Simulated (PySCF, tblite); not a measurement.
# C4H9Ga: Lewis adducts

Aim: compute the Lewis adducts of C4H9Ga (`C1C[CH2][GaH][CH2]1`).

Computed with tblite 0.8.0 and PySCF 2.14.0 and routines of our own; the level stands in each step. Atoms count from 0.

## Step 1: The system as given

14 atoms, charge 0, multiplicity 1; geometry from: start built from the parent or by distance geometry.

## Step 2: Geometry optimisation with GFN2-xTB

What the job is given:

```
{"job": {"kind": "relax", "xc": "GFN2-xTB", "basis": "xTB"}, "charge": 0, "multiplicity": 1}
C      0.279000    -1.181600     0.034000
C     -1.086000    -0.572600    -0.045400
C     -1.058100     0.885800     0.149200
Ga     0.642800     1.628100    -0.369300
C      1.362500    -0.209200    -0.040500
H      0.356000    -1.899900    -0.819500
H      0.351500    -1.767700     0.966400
H     -1.658300    -0.811100    -0.935800
H     -1.670900    -1.006500     0.822100
H     -1.482900     1.172700     1.139600
H     -1.683300     1.327200    -0.685400
H      1.754600     2.819000    -0.242400
H      2.000700    -0.438900    -0.886600
H      1.891100     0.053700     0.869100
```

On the command line:

```console
$ OMP_NUM_THREADS=1 python redox_run.py task.json out
```

The driver reads the jobs from task.json and runs them one after another.

What it wrote:

```text
step      E/eV     max force
  0    -387.45532    4.187
  1    -387.88483    1.520
  2    -388.04087    1.460
  3    -388.26120    1.336
  4    -388.40105    1.040
  5    -388.48797    0.842
  6    -388.53922    0.516
  7    -388.56749    0.441
  8    -388.58581    0.370
  9    -388.60109    0.382
 10    -388.61647    0.342
 11    -388.63137    0.358
 12    -388.64225    0.227
 13    -388.65010    0.235
 14    -388.65833    0.234
 15    -388.66735    0.324
 16    -388.67566    0.316
 17    -388.68214    0.227
 18    -388.68754    0.200
 19    -388.69348    0.227
 20    -388.70020    0.225
 21    -388.70535    0.168
 22    -388.70832    0.133
 23    -388.71033    0.102
 24    -388.71234    0.121
 25    -388.71466    0.155
 26    -388.71714    0.150
 27    -388.71994    0.171
 28    -388.72381    0.194
 29    -388.72970    0.249
 30    -388.73783    0.293
 31    -388.74782    0.297
 32    -388.76070    0.303
 33    -388.77750    0.422
 34    -388.79881    0.536
 35    -388.82367    0.541
 36    -388.84329    0.486
 37    -388.83019    0.669
 38    -388.87409    0.307
 39    -388.88216    0.223
 40    -388.89654    0.281
 41    -388.90447    0.243
 42    -388.91447    0.241
 43    -388.92361    0.222
 44    -388.93049    0.232
 45    -388.93623    0.282
 46    -388.94095    0.197
 47    -388.94521    0.150
 48    -388.95000    0.160
 49    -388.95243    0.153
 50    -388.95593    0.126
 51    -388.95833    0.144
 52    -388.96072    0.124
 53    -388.96232    0.094
 54    -388.96345    0.078
 55    -388.96427    0.080
 56    -388.96522    0.091
 57    -388.96654    0.098
 58    -388.96816    0.095
 59    -388.96965    0.094
 60    -388.97088    0.099
 61    -388.97206    0.103
 62    -388.97345    0.108
 63    -388.97503    0.092
 64    -388.97648    0.077
 65    -388.97752    0.080
 66    -388.97834    0.075
 67    -388.97920    0.092
 68    -388.98012    0.091
 69    -388.98109    0.071
 70    -388.98219    0.088
 71    -388.98342    0.088
 72    -388.98459    0.094
 73    -388.98546    0.084
 74    -388.98615    0.071
 75    -388.98695    0.081
 76    -388.98786    0.076
 77    -388.98864    0.070
 78    -388.98914    0.058
 79    -388.98949    0.049
 80    -388.98989    0.044
 81    -388.99028    0.041
 82    -388.99054    0.041
 83    -388.99071    0.042
 84    -388.99086    0.042
 85    -388.99109    0.034
 86    -388.99137    0.040
 87    -388.99165    0.035
 88    -388.99180    0.016
 89    -388.99186    0.013
 90    -388.99188    0.010
 91    -388.99190    0.007
```

Relaxation path: (not every step is listed)

```csv
step,energy from step 0 (eV),largest force (eV/Å)
0,0.0000,4.1867
1,-0.4295,1.5200
2,-0.5856,1.4600
3,-0.8059,1.3355
4,-0.9457,1.0403
5,-1.0327,0.8417
6,-1.0839,0.5158
7,-1.1122,0.4409
8,-1.1305,0.3699
15,-1.2120,0.3244
22,-1.2530,0.1332
29,-1.2744,0.2489
36,-1.3880,0.4858
43,-1.4683,0.2221
50,-1.5006,0.1257
57,-1.5112,0.0980
64,-1.5212,0.0774
71,-1.5281,0.0880
78,-1.5338,0.0576
85,-1.5358,0.0345
86,-1.5361,0.0400
87,-1.5363,0.0350
88,-1.5365,0.0158
89,-1.5365,0.0135
90,-1.5366,0.0103
91,-1.5366,0.0073
```

Distances of close pairs at the start and the end, largest changes first:

```csv
bond,before (Å),after (Å),change (Å)
C2–Ga3,1.927,2.050,+0.123
C0–C4,1.458,1.537,+0.079
C1–C2,1.472,1.536,+0.065
Ga3–C4,2.000,2.050,+0.050
C0–C1,1.497,1.543,+0.046
C1–H8,1.133,1.093,-0.039
C2–H10,1.132,1.093,-0.039
C0–H5,1.118,1.093,-0.025
```

The end geometry stands in the next job.

## Step 3: Harmonic vibrations with GFN2-xTB

What the job is given:

```
{"job": {"kind": "ir", "xc": "GFN2-xTB", "basis": "xTB"}, "charge": 0, "multiplicity": 1}
C      0.286194    -1.097942     0.312866
C     -1.032895    -0.515774    -0.235280
C     -1.210298     0.950818     0.186567
Ga     0.725565     1.569036    -0.084233
C      1.500320    -0.324210    -0.223991
H      0.342519    -2.157619     0.050743
H      0.263585    -1.024600     1.405646
H     -1.004905    -0.577186    -1.328632
H     -1.866080    -1.132763     0.111335
H     -1.533278     1.004714     1.232040
H     -1.979340     1.441501    -0.415279
H      1.400097     3.028671    -0.163211
H      1.710743    -0.624986    -1.256328
H      2.396417    -0.540606     0.363423
```

What it wrote:

```text
mode    cm-1     km/mol
  1     138.5      0.20
  2     244.9      6.48
  3     287.2     18.29
  4     291.0     48.83
  5     412.0     57.24
  6     452.2    130.84
  7     493.3      1.41
  8     521.2    121.13
  9     585.3      4.95
 10     653.7    132.54
 11     862.6      8.18
 12     875.8      2.19
 13     898.4      7.24
 14     994.3      0.84
 15    1013.6      8.03
 16    1034.6      0.01
 17    1091.8      1.56
 18    1121.4      9.02
 19    1182.8     16.12
 20    1236.1     27.44
 21    1239.8      1.58
 22    1328.6      1.15
 23    1329.4      4.06
 24    1438.6    170.86
 25    1449.8      1.40
 26    1467.7    663.30
 27    1482.5      0.60
 28    1488.9      7.12
 29    2904.7      3.58
 30    2906.6     32.95
 31    2920.6      4.34
 32    2928.1    114.27
 33    2937.8     12.73
 34    2940.5     41.90
 35    2949.2     66.82
 36    2957.3    121.14
ZPE 293.448  H(298)-E 313.205  G(298)-E 215.640 kJ/mol  S 327.24 J/(mol K)
```

The strongest bands and the atoms that carry them (share of the mass-weighted mode):

```
cm⁻¹  km/mol                                  atoms
 452   130.8                               H11 82 %
 521   121.1   C4 19 %, C2 19 %, Ga3 12 %, H12 11 %
 654   132.5   H13 19 %, H10 19 %, C4 13 %, C2 13 %
1439   170.9  H10 19 %, H9 19 %, H11 18 %, H13 17 %
1468   663.3                               H11 77 %
2928   114.3                       H7 40 %, H6 36 %
2949    66.8                       H8 38 %, H5 32 %
2957   121.1                       H5 47 %, H8 38 %
```

## Step 4: Optimising the geometry at PBE0-D3(BJ)/ma-def2-SVP

The job, as its differences from that of step 3:

```diff
@@ -1,2 +1,2 @@
-{"job": {"kind": "ir", "xc": "GFN2-xTB", "basis": "xTB"}, "charge": 0, "multiplicity": 1}
+{"job": {"xc": "PBE0", "basis": "ma-def2-SVP", "d3": "d3bj", "grid": 1, "kind": "geom"}, "charge": 0, "multiplicity": 1}
 C      0.286194    -1.097942     0.312866
```

What it wrote:

```text
step   0  E = -2081.88187684  max force = 0.018737
step   1  E = -2081.88461401  max force = 0.009327
step   2  E = -2081.88621173  max force = 0.003372
step   3  E = -2081.88662174  max force = 0.003182
step   4  E = -2081.88677662  max force = 0.000891
step   5  E = -2081.88680292  max force = 0.000681
step   6  E = -2081.88681355  max force = 0.000374
optimisation converged
```

It took 52 s on 1 thread of Arm Neoverse V2, shared host; peak memory 0.6 GiB.

Step by step:

```csv
step,energy from step 0 (eV),largest force component (eV/Å)
0,0.0000,0.9635
1,-0.0745,0.4796
2,-0.1180,0.1734
3,-0.1291,0.1636
4,-0.1333,0.0458
5,-0.1340,0.0350
6,-0.1343,0.0192
```

Close pairs (by a distance rule), those that changed most:

```csv
bond,before (Å),after (Å),change (Å)
Ga3–C4,2.050,1.985,-0.066
C2–Ga3,2.050,1.985,-0.065
Ga3–H11,1.610,1.567,-0.043
C2–H9,1.096,1.107,+0.011
C1–H8,1.093,1.104,+0.011
C0–H5,1.093,1.104,+0.011
C4–H12,1.096,1.106,+0.011
C1–H7,1.095,1.106,+0.011
```

The next job starts from the end point, and lists it.

| at the end point | value |
| --- | --- |
| rotational constants (GHz, main isotopes) | 5.365, 2.985, 2.061 |
| dipole moment (D) | 0.07 |

## Step 5: Single point (C4H9Ga): wB97X-D3(BJ)/ma-def2-SVP

Geometry: PBE0-D3(BJ)/ma-def2-SVP.

What the job is given:

```
{"job": {"kind": "sp", "xc": "wB97X", "basis": "ma-def2-SVP", "d3": "d3bj", "grid": 2}, "charge": 0, "multiplicity": 1}
C     -0.154109    -1.122458     0.394244
C     -1.178137    -0.138220    -0.195851
C     -0.734169     1.315239     0.026338
Ga     1.232041     1.171345    -0.207160
C      1.264457    -0.810681    -0.106671
H     -0.453327    -2.161522     0.171595
H     -0.178289    -1.031486     1.496103
H     -1.262491    -0.331800    -1.281551
H     -2.179610    -0.337520     0.224070
H     -0.932929     1.627620     1.069558
H     -1.255824     2.037895    -0.619461
H      2.353799     2.246771    -0.409633
H      1.419025    -1.211243    -1.126448
H      2.055040    -1.250205     0.520845
```

What it wrote:

```text
coarse grid: 50384 points
cycle   1  E = -2082.3462447881  dE =  2.892e-02  |g| = 4.567e-01  |ddm| = 3.816e+00
cycle   2  E = -2082.3625276049  dE = -1.628e-02  |g| = 4.328e-01  |ddm| = 1.017e+00
cycle   3  E = -2082.3862988677  dE = -2.377e-02  |g| = 3.602e-02  |ddm| = 4.671e-01
cycle   4  E = -2082.3866645023  dE = -3.656e-04  |g| = 1.579e-02  |ddm| = 9.243e-02
cycle   5  E = -2082.3867356827  dE = -7.118e-05  |g| = 3.061e-03  |ddm| = 2.267e-02
cycle   6  E = -2082.3867393761  dE = -3.693e-06  |g| = 7.665e-04  |ddm| = 9.129e-03
final grid: 106472 points
cycle   7  E = -2082.3867175690  dE = -2.845e-07  |g| = 5.482e-04  |ddm| = 3.477e-03
cycle   8  E = -2082.3867176120  dE = -4.301e-08  |g| = 5.048e-04  |ddm| = 1.390e-03
cycle   9  E = -2082.3867176502  dE = -3.817e-08  |g| = 6.247e-05  |ddm| = 5.745e-04
cycle  10  E = -2082.3867176526  dE = -2.393e-09  |g| = 3.079e-05  |ddm| = 2.120e-04
converged SCF energy = -2082.3867176526
```

Wall time 10 s (1 thread of Arm Neoverse V2, shared host); peak memory 0.81 GiB.

The fields below are evaluated on a grid from the run's orbitals.

Frontier orbitals at wB97X/ma-def2-SVP, with the share of their density that lies nearest to each atom:

| orbital | energy (eV) | lies on |
| --- | --- | --- |
| HOMO | -9.23 | C2, C4 about 24 % each; Ga3 20 % |
| LUMO | 0.57 | Ga3 37 %; H11 29 %; H9, H12 about 8 % each |

ELF in a plane through or near 8 of the atoms.

Ten even steps from '0' (0.00) to '9' (1.00):
```
0000000000000000000000000000
0000000000000000000000000000
0000000000057997400000000000
0000000001699999951000000000
0000000003799999962000000000
0000000001478988731000000000
0000000003312662233000000000
0000012225723652275322100000
0000378876784114875788720000
0000389976566116644788720000
0000023447886666897432100000
0000000014611991165100000000
0000000179997657999720000000
0000000799998117999970000000
0000000269973002799620000000
0000000000000000000000000000
0000000000000000000000000000
0000000000000000000000000000
0000000000000000000000000000
0000000000000000000000000000
```
The map spans 9.9 Å across and 11.8 Å up, centred on the molecule. Atoms in the plane (x, y in Å): C0 (0.7, -0.9), C1 (-0.7, -0.9), C2 (-1.5, 0.4), Ga3 (0.0, 1.7), C4 (1.5, 0.4), H5 (1.3, -1.8), H8 (-1.2, -1.8), H11 (0.0, 3.3).

On the surface of density 0.002 e/bohr³ the electrostatic potential runs from -0.31 to 2.46 V.

## Step 6: Optimising the geometry with GFN2-xTB

This step treats C4H9FGa−, `[F][GaH-]1[CH2]CC[CH2]1`.

What the job is given:

```
{"job": {"kind": "relax", "xc": "GFN2-xTB", "basis": "xTB"}, "charge": -1, "multiplicity": 1}
C     -0.137900    -1.128600     0.389000
C     -1.188900    -0.129600    -0.218900
C     -0.716700     1.307600     0.029500
Ga     1.229500     1.186000    -0.227800
C      1.261200    -0.814500    -0.095300
H     -0.464300    -2.163200     0.162800
H     -0.177900    -1.025700     1.485100
H     -1.251000    -0.322800    -1.276500
H     -2.170600    -0.344400     0.222800
H     -0.942300     1.624900     1.074900
H     -1.262700     2.033900    -0.626300
H      2.345300     2.240100    -0.409800
H      1.407900    -1.208900    -1.109800
H      2.062500    -1.252100     0.512000
F      1.410600     1.285200    -2.074400
```

What it wrote:

```text
step      E/eV     max force
  0    -526.15934    2.161
  1    -526.29821    1.572
  2    -526.45049    1.036
  3    -526.57369    1.174
  4    -526.66850    0.861
  5    -526.71119    0.647
  6    -526.73342    0.310
  7    -526.74468    0.326
  8    -526.75348    0.307
  9    -526.76146    0.308
 10    -526.77243    0.349
 11    -526.78597    0.360
 12    -526.79817    0.320
 13    -526.80551    0.220
 14    -526.80987    0.140
 15    -526.81326    0.159
 16    -526.81636    0.196
 17    -526.82001    0.257
 18    -526.82370    0.234
 19    -526.82681    0.142
 20    -526.82914    0.129
 21    -526.83112    0.129
 22    -526.83317    0.163
 23    -526.83531    0.140
 24    -526.83725    0.102
 25    -526.83878    0.082
 26    -526.83983    0.086
 27    -526.84056    0.074
 28    -526.84117    0.053
 29    -526.84170    0.059
 30    -526.84212    0.062
 31    -526.84242    0.058
 32    -526.84269    0.051
 33    -526.84303    0.053
 34    -526.84349    0.056
 35    -526.84402    0.058
 36    -526.84449    0.057
 37    -526.84494    0.063
 38    -526.84551    0.061
 39    -526.84630    0.072
 40    -526.84722    0.089
 41    -526.84805    0.081
 42    -526.84880    0.059
 43    -526.84956    0.060
 44    -526.85043    0.061
 45    -526.85132    0.068
 46    -526.85204    0.058
 47    -526.85264    0.071
 48    -526.85319    0.057
 49    -526.85366    0.046
 50    -526.85401    0.040
 51    -526.85426    0.038
 52    -526.85445    0.036
 53    -526.85462    0.029
 54    -526.85478    0.029
 55    -526.85490    0.026
 56    -526.85503    0.028
 57    -526.85519    0.042
 58    -526.85540    0.047
 59    -526.85561    0.038
 60    -526.85575    0.026
 61    -526.85585    0.028
 62    -526.85595    0.024
 63    -526.85609    0.030
 64    -526.85624    0.030
 65    -526.85638    0.025
 66    -526.85648    0.031
 67    -526.85656    0.025
 68    -526.85667    0.025
 69    -526.85678    0.031
 70    -526.85687    0.023
 71    -526.85692    0.014
 72    -526.85695    0.009
```

Along the way: (not every step is listed)

| step | energy from step 0 (eV) | largest force (eV/Å) |
| --- | --- | --- |
| 0 | 0.0000 | 2.1608 |
| 1 | -0.1389 | 1.5720 |
| 2 | -0.2911 | 1.0357 |
| 3 | -0.4144 | 1.1742 |
| 4 | -0.5092 | 0.8611 |
| 5 | -0.5518 | 0.6474 |
| 6 | -0.5741 | 0.3102 |
| 7 | -0.5853 | 0.3256 |
| 8 | -0.5941 | 0.3071 |
| 13 | -0.6462 | 0.2202 |
| 18 | -0.6644 | 0.2342 |
| 23 | -0.6760 | 0.1396 |
| 28 | -0.6818 | 0.0526 |
| 33 | -0.6837 | 0.0535 |
| 38 | -0.6862 | 0.0606 |
| 43 | -0.6902 | 0.0595 |
| 48 | -0.6938 | 0.0575 |
| 53 | -0.6953 | 0.0293 |
| 58 | -0.6961 | 0.0470 |
| 63 | -0.6967 | 0.0298 |
| 67 | -0.6972 | 0.0251 |
| 68 | -0.6973 | 0.0252 |
| 69 | -0.6974 | 0.0306 |
| 70 | -0.6975 | 0.0227 |
| 71 | -0.6976 | 0.0137 |
| 72 | -0.6976 | 0.0092 |

Close pairs (by a distance rule), those that changed most:

```
   bond  before (Å)  after (Å)  change (Å)
 C2–Ga3       1.967      2.064      +0.097
 Ga3–C4       2.005      2.064      +0.059
Ga3–F14       1.858      1.814      -0.044
Ga3–H11       1.546      1.588      +0.042
  C0–C1       1.572      1.531      -0.041
 C2–H10       1.121      1.098      -0.022
  C1–H7       1.077      1.096      +0.019
  C0–C4       1.514      1.533      +0.019
```

The next job starts from the end point, and lists it.

## Step 7: Harmonic vibrations with GFN2-xTB

What the job is given:

```
{"job": {"kind": "ir", "xc": "GFN2-xTB", "basis": "xTB"}, "charge": -1, "multiplicity": 1}
C     -0.101787    -1.054317     0.467314
C     -1.167731    -0.162859    -0.175503
C     -0.760021     1.310587    -0.068033
Ga     1.245090     1.179455    -0.539073
C      1.240396    -0.863646    -0.247509
H     -0.432708    -2.105622     0.451729
H      0.003988    -0.758959     1.517995
H     -1.241945    -0.436452    -1.234308
H     -2.149339    -0.357112     0.286674
H     -0.945854     1.648972     0.962418
H     -1.420038     1.916421    -0.703454
H      2.288386     2.093603     0.233886
H      1.210639    -1.416402    -1.199172
H      2.037091    -1.334793     0.344541
F      1.598603     1.629099    -2.260265
```

What it wrote:

```text
mode    cm-1     km/mol
  1      68.1      1.40
  2     121.6      4.13
  3     177.6      7.11
  4     243.9      8.61
  5     295.5     14.28
  6     396.6     97.22
  7     409.2     59.05
  8     461.7     69.85
  9     494.5    129.75
 10     519.3     62.03
 11     567.1    143.47
 12     610.6     61.47
 13     662.6    186.74
 14     874.7     10.29
 15     890.8      0.17
 16     927.3      1.46
 17    1008.1      4.29
 18    1042.6     12.22
 19    1070.3     15.01
 20    1111.8      0.46
 21    1176.5      0.91
 22    1224.5      3.37
 23    1266.5     18.35
 24    1271.4      3.08
 25    1340.0      8.71
 26    1341.6     10.41
 27    1476.3    331.52
 28    1492.6     15.24
 29    1495.1    357.61
 30    1502.9      6.87
 31    1513.7     41.16
 32    2816.8     71.06
 33    2827.5    293.18
 34    2842.1     65.51
 35    2846.6    217.19
 36    2875.5     64.97
 37    2881.9    184.42
 38    2911.3     64.45
 39    2918.3    164.05
ZPE 298.917  H(298)-E 322.388  G(298)-E 214.207 kJ/mol  S 362.84 J/(mol K)
```

The strongest bands and the atoms that carry them (share of the mass-weighted mode):

```
cm⁻¹  km/mol                                  atoms
 567   143.5                      H11 67 %, C2 10 %
 663   186.7  H11 17 %, H13 15 %, H10 15 %, C4 13 %
1476   331.5           H11 48 %, H13 12 %, H12 11 %
1495   357.6             H11 41 %, H6 10 %, H5 10 %
2828   293.2                       H5 42 %, H8 39 %
2847   217.2            H9 54 %, H10 16 %, H12 12 %
2882   184.4                      H10 67 %, H9 19 %
2918   164.1                                H7 81 %
```

## Step 8: Relaxing the molecule at PBE0-D3(BJ)/ma-def2-SVP

This step treats C₄H₉FGa−, `[F][GaH-]1[CH2]CC[CH2]1`.

The job, as its differences from that of step 7:

```diff
@@ -1,2 +1,2 @@
-{"job": {"kind": "ir", "xc": "GFN2-xTB", "basis": "xTB"}, "charge": -1, "multiplicity": 1}
+{"job": {"xc": "PBE0", "basis": "ma-def2-SVP", "d3": "d3bj", "grid": 1, "kind": "geom"}, "charge": -1, "multiplicity": 1}
 C     -0.101787    -1.054317     0.467314
```

What it wrote:

```text
step   0  E = -2181.67006097  max force = 0.018611
step   1  E = -2181.67331222  max force = 0.012883
step   2  E = -2181.67426804  max force = 0.002345
step   3  E = -2181.67431460  max force = 0.000668
step   4  E = -2181.67432796  max force = 0.000406
optimisation converged
```

Run time: 53 s. Hardware: 1 thread of Arm Neoverse V2, shared host; peak memory 0.69 GiB.

The steps of the relaxation:

```
step  energy from step 0 (eV)  largest force component (eV/Å)
   0                   0.0000                          0.9570
   1                  -0.0885                          0.6625
   2                  -0.1145                          0.1206
   3                  -0.1157                          0.0343
   4                  -0.1161                          0.0209
```

Distances of close pairs at the start and the end, largest changes first:

```
   bond  before (Å)  after (Å)  change (Å)
Ga3–F14       1.814      1.867      +0.053
Ga3–H11       1.588      1.611      +0.023
 C2–Ga3       2.064      2.041      -0.023
 Ga3–C4       2.064      2.041      -0.023
  C0–H6       1.097      1.108      +0.012
  C1–H7       1.096      1.107      +0.011
  C1–H8       1.102      1.110      +0.008
  C0–H5       1.102      1.110      +0.008
```

The end geometry stands in the next job.

```csv
at the end point,value
point group (found at 0.08 Å tolerance),C1
"rotational constants (GHz, main isotopes)","3.938, 1.827, 1.584"
```

## Step 9: Single point (C₄H₉FGa−): wB97X-D3(BJ)/ma-def2-SVP

Geometry: PBE0-D3(BJ)/ma-def2-SVP.

What the job is given:

```
{"job": {"kind": "sp", "xc": "wB97X", "basis": "ma-def2-SVP", "d3": "d3bj", "grid": 2}, "charge": -1, "multiplicity": 1}
C     -0.140149    -1.100803     0.411992
C     -1.192155    -0.155641    -0.194428
C     -0.740746     1.304566    -0.083740
Ga     1.263942     1.178777    -0.444308
C      1.239872    -0.847865    -0.205181
H     -0.479815    -2.153265     0.314629
H     -0.094256    -0.902720     1.501548
H     -1.307006    -0.417795    -1.263863
H     -2.181435    -0.348395     0.271417
H     -0.924026     1.688155     0.938644
H     -1.286641     1.962568    -0.781125
H      2.281583     2.089958     0.410537
H      1.306226    -1.314129    -1.206084
H      2.051869    -1.275237     0.408330
F      1.613529     1.577665    -2.234252
```

What it wrote:

```text
coarse grid: 55688 points
cycle   1  E = -2182.1654475471  dE = -1.558e-01  |g| = 7.491e-01  |ddm| = 3.954e+00
cycle   2  E = -2182.1510021511  dE =  1.445e-02  |g| = 9.157e-01  |ddm| = 2.017e+00
cycle   3  E = -2182.2775479292  dE = -1.265e-01  |g| = 6.620e-02  |ddm| = 1.034e+00
cycle   4  E = -2182.2785371476  dE = -9.892e-04  |g| = 3.855e-02  |ddm| = 1.684e-01
cycle   5  E = -2182.2788996857  dE = -3.625e-04  |g| = 5.150e-03  |ddm| = 7.711e-02
cycle   6  E = -2182.2789068678  dE = -7.182e-06  |g| = 2.821e-03  |ddm| = 1.979e-02
final grid: 118080 points
cycle   7  E = -2182.2788627152  dE = -7.629e-07  |g| = 2.725e-03  |ddm| = 8.867e-03
cycle   8  E = -2182.2788628037  dE = -8.851e-08  |g| = 2.831e-03  |ddm| = 5.543e-03
cycle   9  E = -2182.2788636475  dE = -8.438e-07  |g| = 1.292e-04  |ddm| = 2.601e-03
cycle  10  E = -2182.2788636543  dE = -6.802e-09  |g| = 6.202e-05  |ddm| = 4.296e-04
converged SCF energy = -2182.2788636543
```

It took 15 s on 1 thread of Arm Neoverse V2, shared host; peak memory 0.91 GiB.

[end of part 1 of 3]
